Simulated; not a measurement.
**Na: a trial structure relaxed**

Aim: relax Na from this start, alpha-boron type (R-3m, No. 166), and see where it ends.

Computed with an electronic-structure code (DFT PBE, scalar-relativistic, plane waves, PAW, unless a step's input says otherwise).

## 1. The starting structure

The structure is trigonal, space group R-3m (No. 166). Conventional cell: a = 8.613 Å, b = 8.613 Å, c = 22.032 Å, α = 90.00°, β = 90.00°, γ = 120.00°. Na (site symmetry m) has 6 Na at 2.93 to 3.16 Å as nearest neighbours. Around Na (site symmetry m) lie 7 Na at 3.13 to 3.53 Å.

As a file:

```
CELL_PARAMETERS angstrom
4.30632 2.48625 7.34400
-4.30632 2.48625 7.34400
0.00000 -4.97251 7.34400
ATOMIC_POSITIONS crystal
Na 0.01019 0.65361 0.01019
Na 0.01019 0.01019 0.65361
Na 0.65361 0.01019 0.01019
Na 0.98981 0.34639 0.98981
Na 0.34639 0.98981 0.98981
Na 0.98981 0.98981 0.34639
Na 0.22118 0.63060 0.22118
Na 0.22118 0.22118 0.63060
Na 0.63060 0.22118 0.22118
Na 0.77882 0.36940 0.77882
Na 0.36940 0.77882 0.77882
Na 0.77882 0.77882 0.36940
```

## 2. Quick check of gap, pressure and forces

The input, input.yaml:

```yaml
crystal:
  lattice:
    - [4.3063170215, 2.4862532916, 7.3440023585]
    - [-4.3063170215, 2.4862532916, 7.3440023585]
    - [0.0, -4.9725065831, 7.3440023585]
  atoms:
    - { symbol: Na, position: [0.01019, 0.65361, 0.01019] }
    - { symbol: Na, position: [0.01019, 0.01019, 0.65361] }
    - { symbol: Na, position: [0.65361, 0.01019, 0.01019] }
    - { symbol: Na, position: [0.98981, 0.34639, 0.98981] }
    - { symbol: Na, position: [0.34639, 0.98981, 0.98981] }
    - { symbol: Na, position: [0.98981, 0.98981, 0.34639] }
    - { symbol: Na, position: [0.22118, 0.6306, 0.22118] }
    - { symbol: Na, position: [0.22118, 0.22118, 0.6306] }
    - { symbol: Na, position: [0.6306, 0.22118, 0.22118] }
    - { symbol: Na, position: [0.77882, 0.3694, 0.77882] }
    - { symbol: Na, position: [0.3694, 0.77882, 0.77882] }
    - { symbol: Na, position: [0.77882, 0.77882, 0.3694] }
basis:
  ecutwfc: 420
kpoints:
  mp_grid: { grid: [3, 3, 3] }
hamiltonian:
  xc: pbe
scf:
  occupations: { method: gaussian, width: 0.1 }
  lower_state_search: "off"
output:
  forces: true
  stress: true
  eigenvalues: true
```

The log of the run (excerpt; [...] marks lines left out):

```text
Warning: RAYON_NUM_THREADS=1 ignored (pool sized by the plan → 1); use --threads N
[...]
Pseudopotentials: kind: paw
Pseudopotential: Na, paw, valence charge 9, recommended cutoff 420 eV (normal), Na.paw
Functional definition: PBE
[...]
Crystal: 12 atoms, lattice volume = 471.776 Å³
Basis set: ecut = 420 eV, 9211 PW (Γ), exchange–correlation on 120×120×120 points (8 copies of the dense FFT grid, shifted against one another)
Bands: 66, of which v1, the nominal top of the filled ones, is band 54 counted from 1 (53 counted from 0)
Symmetry: 12 space group operations
Space group: R-3m (ITA 166), of the structure as read, at distance tolerance 7.8e-5 Å
k-points: 6 of 27
[...]
Entropy (-TS):   -0.014080 eV (-1.173 meV/atom)
Fermi energy:    1.719736 eV
[...]
--- Forces (eV/Å), atoms counted from 1 ---
  atom   1  Na     0.30255386    -0.17467955    -0.13283367
  atom   2  Na     0.00000000     0.34935910    -0.13283367
  atom   3  Na    -0.30255386    -0.17467955    -0.13283367
  atom   4  Na    -0.30255386     0.17467955     0.13283367
  atom   5  Na     0.30255386     0.17467955     0.13283367
  atom   6  Na    -0.00000000    -0.34935910     0.13283367
  atom   7  Na     0.47329905    -0.27325933     0.12637946
  atom   8  Na    -0.00000000     0.54651867     0.12637946
[...]
--- Stress (GPa, compression-positive) ---
        2.101126       0.000000      -0.000000
        0.000000       2.101126       0.000000
       -0.000000       0.000000       2.388025
  P = ⅓ Tr σ = 2.1968 GPa (21.968 kbar)
--- Band table (eV; the first three rows and the last of 6) ---
[...]
```

It took 6.5 s on 1 thread of an x86-64 CPU, shared host; peak memory 0.67 GiB.

Read-out: pressure 2.2 GPa, largest force 0.56 eV/Å, gap on this mesh none (metal). With stress or forces this large, a rough relaxation on a coarse mesh goes ahead of the careful one.

(Continued in part 2 of 4.)
